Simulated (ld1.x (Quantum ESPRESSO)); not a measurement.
# Pseudopotential generation for rubidium: TM, LDA (PZ)

Do these settings give a usable potential? It is generated, then checked for transferability, scattering, ghosts and hardness.

The numbers are computed with ld1.x (Quantum ESPRESSO) 7.5 (LDA (PZ), scalar-relativistic, spin-unpolarised reference atom).

## (1) Starting point

The settings as typed:

```json
{
 "element": "rubidium (Rb, Z = 37)",
 "type": "norm-conserving Troullier–Martins (Kleinman–Bylander form)",
 "frozen core": "[Kr]",
 "valence charge": "1",
 "reference configuration": "5s1 5p0",
 "partial waves": "5s (bound): rc 4.20 bohr; 5p (bound, empty): rc 3.90 bohr; 4d channel at 0.4 Ry: rc 5.92 bohr",
 "local potential": "all-electron potential smoothed inside 3.05 bohr (lloc = -2)",
 "core correction": "Bessel-smoothed model core inside 3.85 bohr"
}
```

The outer shells as boxes (Hund's rule for the drawing; the calculation is spin-unpolarised):

```
[Kr] core
5s [↑ ]
5p [  ][  ][  ]
```

## (2) Generating the potential

Input file Rb.in:

```
 &input
   title='Rb', zed=37., rel=1, dft='PZ', iswitch=3,
   config='[Kr] 4d-2 5s1 5p0',
   nld=3, rlderiv=6.40, eminld=-2.0, emaxld=5.0, deld=0.02
 /
 &inputp
   pseudotype=2, tm=.true., lloc=-2, rcloc=3.05,
   nlcc=.true., new_core_ps=.true., rcore=3.85,
   file_pseudopw='Rb.UPF', file_wfcaegen='ae.wfc', file_wfcncgen='nc.wfc', file_beta='beta', file_chi='chi'
 /
3
5S  1  0   1.00   0.00  4.20  4.20  0.0
5P  2  1   0.00   0.00  3.90  3.90  0.0
4D  3  2  -2.00   0.40  5.92  5.92  0.0
 &test
   configts(1)='5s1 5p0'
 /
```

Command:

```
ld1.x < Rb.in > Rb.out
```

The output, Rb.out (without the banner and most projector matrices):

```text
     Program LD1 v.7.5
     --------------------------- All-electron run ----------------------------

     Rb
     scalar relativistic calculation

     atomic number is 37.00
     dft =PZ   lsd =0 sic =0 latt =0  beta=0.20 tr2=1.0E-14
     Exchange-correlation= PZ
                           (   1   1   0   0   0   0   0)
     mesh =1219 r(mesh) = 100.89517 a.u. xmin = -7.00 dx = 0.01250
     1 Ry =  13.60569312 eV, c = 137.03599908

     n l     nl                  e(Ry)          e(Ha)          e(eV)
     1 0     1S 1( 2.00)     -1103.2225      -551.6112    -15010.1062
     2 0     2S 1( 2.00)      -147.4005       -73.7002     -2005.4859
     2 1     2P 1( 6.00)      -130.7875       -65.3938     -1779.4551
     3 0     3S 1( 2.00)       -21.8290       -10.9145      -296.9989
     3 1     3P 1( 6.00)       -16.5019        -8.2509      -224.5192
     4 0     4S 1( 2.00)        -2.3494        -1.1747       -31.9658
     4 1     4P 1( 6.00)        -1.1783        -0.5891       -16.0309
     3 2     3D 1(10.00)        -7.6595        -3.8298      -104.2131
     5 0     5S 1( 1.00)        -0.1739        -0.0869        -2.3654
     5 1     5P 1( 0.00)        -0.0577        -0.0288        -0.7847

     final scf error:  6.6E-15 reached in  29 iterations

     Etot =   -5955.288193 Ry,   -2977.644097 Ha,  -81025.823617 eV

     Ekin =    6097.211795 Ry,    3048.605897 Ha,   82956.792582 eV
     Encl =  -14359.608526 Ry,   -7179.804263 Ha, -195372.426970 eV
     Eh   =    2501.230172 Ry,    1250.615086 Ha,   34030.970149 eV
     Exc  =    -194.121634 Ry,     -97.060817 Ha,   -2641.159379 eV

     normalization and overlap integrals

     s(1S/1S) =  1.000000  <r> =   0.0403  <r2> =    0.0022  r(max) =   0.0264
     s(2S/2S) =  1.000000  <r> =   0.1781  <r2> =    0.0374  r(max) =   0.1498
     s(2P/2P) =  1.000000  <r> =   0.1552  <r2> =    0.0295  r(max) =   0.1196
     s(3S/3S) =  1.000000  <r> =   0.5116  <r2> =    0.3008  r(max) =   0.4500
     s(3P/3P) =  1.000000  <r> =   0.5195  <r2> =    0.3156  r(max) =   0.4444
     s(4S/4S) =  1.000000  <r> =   1.4531  <r2> =    2.4123  r(max) =   1.2543
     s(4P/4P) =  1.000000  <r> =   1.7284  <r2> =    3.4790  r(max) =   1.4213
     s(3D/3D) =  1.000000  <r> =   0.5257  <r2> =    0.3388  r(max) =   0.3922
     s(5S/5S) =  1.000000  <r> =   5.1150  <r2> =   30.0830  r(max) =   4.2168
     s(5P/5P) =  1.000000  <r> =   7.3659  <r2> =   62.6738  r(max) =   6.1354

     ------------------------ End of All-electron run ------------------------

     --------------------- Generating NC pseudopotential ---------------------

      Generating local potential from pseudized AE potential:
      Matching radius rcloc =   3.0500
      Enforcing V''(0)=0 (lloc=-2)

      Local pseudo, rcloc= 3.047 Estimated cut-off energy=     3.49 Ry

      Computing core charge for nlcc:

       r > 3.86 : true rho core
      Core charge pseudized with two Bessel functions
      Integrated core pseudo-charge :   2.22

      Wfc   5S  rcut= 4.217  Using Troullier-Martins method

      Wfc   5P  rcut= 3.912  Using Troullier-Martins method

      Wfc   4D  rcut= 5.984  Using Troullier-Martins method

     ------------------- End of pseudopotential generation -------------------

     [... the all-electron block is printed once more ...]


     Computing logarithmic derivative in   6.40995
     Computing logarithmic derivative in   6.40995
     Computing the partial wave expansion
     R is outside the sphere for l=    0 j= 0.00
     R is outside the sphere for l=    1 j= 0.00
     R is outside the sphere for l=    2 j= 0.00

     ---------------------- Testing the pseudopotential ----------------------

     Rb
     scalar relativistic calculation

     atomic number is 37.00   valence charge is  1.00
     dft =PZ   lsd =0 sic =0 latt =0  beta=0.20 tr2=1.0E-14
     mesh =1219 r(mesh) = 100.89517 xmin = -7.00 dx = 0.01250

     n l     nl             e AE (Ry)        e PS (Ry)    De AE-PS (Ry)
     1 0     5S   1( 1.00)       -0.17385       -0.17385        0.00000
     2 1     5P   1( 0.00)       -0.05767       -0.05767       -0.00000

     eps = 1.5E-15  iter =  3

     Etot =   -5955.288193 Ry,   -2977.644097 Ha,  -81025.823617 eV
     Etotps =    -1.345770 Ry,      -0.672885 Ha,     -18.310140 eV

     Ekin =       0.097243 Ry,       0.048622 Ha,       1.323060 eV
     Encl =      -0.464070 Ry,      -0.232035 Ha,      -6.313989 eV
     Ehrt =       0.176300 Ry,       0.088150 Ha,       2.398684 eV
     Ecxc =      -1.260335 Ry,      -0.630168 Ha,     -17.147732 eV
     (Ecc =      -1.029668 Ry,      -0.514834 Ha,     -14.009342 eV)
     Epseu=       0.105091 Ry,       0.052546 Ha,       1.429836 eV

     ---------------------- End of pseudopotential test ----------------------
```

Wall time 0.85 s (1 thread, shared host). (Generation and the later configuration tests together.)

All-electron and pseudo partial waves u(r) = r·R(r), from the program's wave files:

| r (bohr) | 5p AE | 5p PS |
| --- | --- | --- |
| 0.296 | 0.0654 | 0.0048 |
| 0.592 | 0.0172 | 0.0180 |
| 0.888 | -0.0976 | 0.0367 |
| 1.184 | -0.1450 | 0.0568 |
| 1.480 | -0.1328 | 0.0752 |
| 1.776 | -0.0874 | 0.0908 |
| 2.072 | -0.0277 | 0.1050 |
| 2.368 | 0.0353 | 0.1207 |
| 2.664 | 0.0959 | 0.1414 |
| 2.960 | 0.1515 | 0.1697 |
| 3.256 | 0.2011 | 0.2054 |
| 3.552 | 0.2444 | 0.2448 |
| 3.848 | 0.2817 | 0.2817 |
| 4.144 | 0.3131 | 0.3131 |
| 4.440 | 0.3391 | 0.3391 |
| 4.736 | 0.3598 | 0.3598 |
| 5.032 | 0.3757 | 0.3757 |
| 5.328 | 0.3872 | 0.3872 |
| 5.624 | 0.3946 | 0.3946 |
| 5.920 | 0.3983 | 0.3983 |
| 6.216 | 0.3987 | 0.3987 |
| 6.512 | 0.3962 | 0.3962 |
| 6.808 | 0.3912 | 0.3912 |
| 7.104 | 0.3841 | 0.3841 |
| 7.400 | 0.3752 | 0.3752 |
| 7.696 | 0.3647 | 0.3647 |

## (3) Testing the new file in other configurations

Input file Rb.test.in:

```
 &input
   title='Rb', zed=37., rel=1, dft='PZ', iswitch=2,
   config='[Kr] 4d-2 5s1 5p0'
 /
 &test
   file_pseudo='Rb.UPF', nconf=5,
   configts(1)='5s1 5p0',
   configts(2)='5s0.5 5p0',
   configts(3)='5s0 5p1',
   configts(4)='5s1 5p0', lsdts(4)=1,
   configts(5)='5s0.5 5p0', lsdts(5)=1
 /
```

Command:

```
ld1.x < Rb.test.in > Rb.test.out
```

Rb.test.out, the pseudopotential blocks:

```text
     ---------------------- Testing the pseudopotential ----------------------

     Rb
     scalar relativistic calculation

     atomic number is 37.00   valence charge is  1.00
     dft =PZ   lsd =0 sic =0 latt =0  beta=0.20 tr2=1.0E-14
     mesh =1219 r(mesh) = 100.89517 xmin = -7.00 dx = 0.01250

     n l     nl             e AE (Ry)        e PS (Ry)    De AE-PS (Ry)
     1 0     5S   1( 1.00)       -0.17385       -0.17385        0.00000
     2 1     5P   1( 0.00)       -0.05767       -0.05767       -0.00000

     eps = 1.1E-15  iter =  3

     Etot =   -5955.288193 Ry,   -2977.644097 Ha,  -81025.823618 eV
     Etotps =    -1.345770 Ry,      -0.672885 Ha,     -18.310140 eV

     Ekin =       0.097243 Ry,       0.048622 Ha,       1.323060 eV
     Encl =      -0.464070 Ry,      -0.232035 Ha,      -6.313989 eV
     Ehrt =       0.176300 Ry,       0.088150 Ha,       2.398684 eV
     Ecxc =      -1.260335 Ry,      -0.630168 Ha,     -17.147732 eV
     (Ecc =      -1.029668 Ry,      -0.514834 Ha,     -14.009342 eV)
     Epseu=       0.105091 Ry,       0.052546 Ha,       1.429836 eV

     ---------------------- End of pseudopotential test ----------------------

     ---------------------- Testing the pseudopotential ----------------------

     Rb
     [...]
     n l     nl             e AE (Ry)        e PS (Ry)    De AE-PS (Ry)
     1 0     5S   1( 0.50)       -0.31542       -0.31622        0.00080
     2 1     5P   1( 0.00)       -0.17061       -0.17103        0.00043

     eps = 8.3E-15  iter =  5

     Etot =   -5955.166259 Ry,   -2977.583130 Ha,  -81024.164621 eV
     Etotps =    -1.223703 Ry,      -0.611851 Ha,     -16.649323 eV
     dEtot_ae =       0.121934 Ry
     dEtot_ps =       0.122068 Ry,   Delta E=      -0.000134 Ry

     [...]
     ---------------------- End of pseudopotential test ----------------------

     ---------------------- Testing the pseudopotential ----------------------

     Rb
     [...]
     n l     nl             e AE (Ry)        e PS (Ry)    De AE-PS (Ry)
     1 0     5S   1( 0.00)       -0.22397       -0.22483        0.00086
     2 1     5P   1( 1.00)       -0.10072       -0.10064       -0.00008

     eps = 8.7E-16  iter =  7

     Etot =   -5955.169095 Ry,   -2977.584547 Ha,  -81024.203200 eV
     Etotps =    -1.226246 Ry,      -0.613123 Ha,     -16.683928 eV
     dEtot_ae =       0.119099 Ry
     dEtot_ps =       0.119524 Ry,   Delta E=      -0.000426 Ry

     [...]
     ---------------------- End of pseudopotential test ----------------------

     ---------------------- Testing the pseudopotential ----------------------

     Rb
     [...]
     n l     nl             e AE (Ry)        e PS (Ry)    De AE-PS (Ry)
     1 0     5S   1( 1.00)       -0.18700       -0.18717        0.00017
     2 1     5P   1( 0.00)       -0.06603       -0.06610        0.00007
     1 0     5S   2( 0.00)       -0.14309       -0.14335        0.00026
     2 1     5P   2( 0.00)       -0.03413       -0.03424        0.00011

     eps = 7.8E-15  iter =  5

     Etot =   -5955.297409 Ry,   -2977.648705 Ha,  -81025.949006 eV
     Etotps =    -1.355024 Ry,      -0.677512 Ha,     -18.436039 eV
     dEtot_ae =      -0.009216 Ry
     dEtot_ps =      -0.009253 Ry,   Delta E=       0.000037 Ry

     [...]
     ---------------------- End of pseudopotential test ----------------------

     ---------------------- Testing the pseudopotential ----------------------

     Rb
     [...]
     n l     nl             e AE (Ry)        e PS (Ry)    De AE-PS (Ry)
     1 0     5S   1( 0.50)       -0.32570       -0.32657        0.00086
     2 1     5P   1( 0.00)       -0.17833       -0.17880        0.00047
     1 0     5S   2( 0.00)       -0.29684       -0.29831        0.00147
     2 1     5P   2( 0.00)       -0.15393       -0.15494        0.00101

     eps = 5.1E-15  iter =  5

     Etot =   -5955.169432 Ry,   -2977.584716 Ha,  -81024.207781 eV
     Etotps =    -1.226850 Ry,      -0.613425 Ha,     -16.692141 eV
     dEtot_ae =       0.118762 Ry
     dEtot_ps =       0.118921 Ry,   Delta E=      -0.000159 Ry

     [...]
     ---------------------- End of pseudopotential test ----------------------
```

Excitation and ionisation energies from 5s1 5p0, with the error of the potential. Spin-polarised rows fill open shells by Hund's rule and count from the unpolarised reference.

```csv
valence configuration,charge,ΔE all-electron (eV),error AE − PS (meV)
5s0.5 5p0,+0.5,1.659,-1.8
5s0 5p1,0,1.620,-5.8
5s1 5p0 (spin-polarised),0,-0.125,+0.5
5s0.5 5p0 (spin-polarised),+0.5,1.616,-2.2
```

## (4) Does it scatter like the atom?

Taken from the files of the generation run. The phase is arctan(r·u′/u) with u = r·R, unwrapped, with energies in Ry. A pole is an energy at which the radial function vanishes at the test radius. The pseudo phase is shifted by a multiple of π to meet the all-electron one at the reference energy. Levels narrower than the energy grid can be missing from the poles. Where the grid stepped over a known ghost or core level, its pole and its step of π were put in at the level's energy. The last column is the largest difference on the grid between −1 and +1 Ry.

| channel | radius (bohr) | reference (Ry) | poles AE | poles PS | window around the reference with phases within 0.05 rad (Ry) | largest difference near zero (rad) |
| --- | --- | --- | --- | --- | --- | --- |
| s | 6.41 | -0.17 | -0.03, 1.15, 3.02 | -0.03, 0.56, 1.36, 3.15 | below 0.2 | 2.921 |
| p | 6.41 | -0.06 | -1.18, 0.25, 1.53, 3.46 | 0.23, 0.80, 2.21, 4.22 | -1.2 to 0.3 | 2.536 |
| d | 6.41 | 0.40 | 0.14, 0.91, 2.33, 4.33 | -1.95, 0.51, 2.05, 4.53 | 0.4 to 0.4 | 3.117 |

Phases (rad) along the scan:

| E (Ry) | d AE | d PS | s AE | s PS |
| --- | --- | --- | --- | --- |
| -2.00 | 1.460 | 1.252 | 1.455 | 1.455 |
| -1.52 | 1.443 | -1.683 | 1.435 | 1.435 |
| -1.04 | 1.416 | -1.708 | 1.400 | 1.400 |
| -0.56 | 1.358 | -1.744 | 1.300 | 1.300 |
| -0.08 | 0.943 | -1.824 | -1.477 | -1.478 |
| 0.40 | -2.599 | -2.599 | -2.314 | -3.606 |
| 0.88 | -4.698 | -7.020 | -4.612 | -7.534 |
| 1.36 | -4.994 | -7.715 | -4.766 | -7.854 |
| 1.84 | -7.695 | -7.825 | -5.062 | -7.996 |
| 2.32 | -7.851 | -7.888 | -7.678 | -10.520 |
| 2.80 | -7.953 | -7.971 | -7.823 | -10.938 |
| 3.28 | -9.741 | -8.819 | -7.886 | -11.014 |
| 3.76 | -10.911 | -10.870 | -7.979 | -11.112 |
| 4.24 | -10.986 | -10.966 | -10.105 | -13.669 |
| 4.72 | -11.037 | -11.013 | -10.903 | -14.075 |

## (5) Plane-wave convergence, by spherical Bessel functions

A separate test, outside the generator: the pseudo-atom's Hamiltonian at the reference potential is diagonalised in spherical Bessel functions j_l(qr) that vanish at 20 bohr, with q² up to the cutoff.

All-electron valence levels (Ry): 5s -0.1739, 5p -0.0577. The lowest levels of each channel (Ry) by cutoff; the last column sums, over occupied levels, occupation times the distance from the level at 400 Ry. A positive value at high cutoff is not a bound level.

| cutoff (Ry) | s #1 | p #1 | d #1 | f #1 | Σ f·Δε (mRy) |
| --- | --- | --- | --- | --- | --- |
| 6 | -0.1736 | -0.0571 | -1.0482 | 0.0844 | 0.2 |
| 8 | -0.1738 | -0.0573 | -1.7101 | 0.0844 | 0.0 |
| 10 | -0.1738 | -0.0573 | -1.9196 | 0.0844 | 0.0 |
| 400 | -0.1739 | -0.0573 | -1.9671 | 0.0844 | 0.0 |

The sum stays within 10 mRy from 6 Ry or less and within 1 mRy from 6 Ry or less. The sum leaves out empty levels, which can need more. Ghost test: ghost state, bound below the all-electron valence or empty levels of the same l: d at -26.8 eV.

## (6) Summary of results

```
                                                quantity                          value
               cutoffs for 10 and 1 mRy, occupied levels  6 Ry or less and 6 Ry or less
                                            bound ghosts                 d at -26.76 eV
         largest test error (AE − PS), unpolarised tests          -5.8 meV, for 5s0 5p1
largest phase difference near zero energy, channels read                      3.117 rad
```

**Reading.** A bound ghost (d) makes it unfit for use: electrons can fall into a state that the atom doesn't have. The worst unpolarised test, 5s0 5p1, is off by 5.8 meV on 1.6 eV; by total energies transferability rates as good. Atomic tests can pass in spite of a ghost, since they solve only for the levels asked. It counts as soft on the atom at that tolerance, with 6 Ry or less needed at the looser tolerance. Near zero energy the largest phase difference among the channels read is 3.12 rad, in the d channel. A step near π is an extra or missing state, not a misfit of shape. In the d channel the atom's pole at 0.14 Ry sits lower, at -1.95 Ry, in the pseudo curve. The pseudo curves have poles with no partner nearby in the atom's: s at 0.56 Ry, p at 0.80 Ry. At positive energy that is a spurious or a displaced resonance. All of this concerns the isolated atom, not yet a solid.
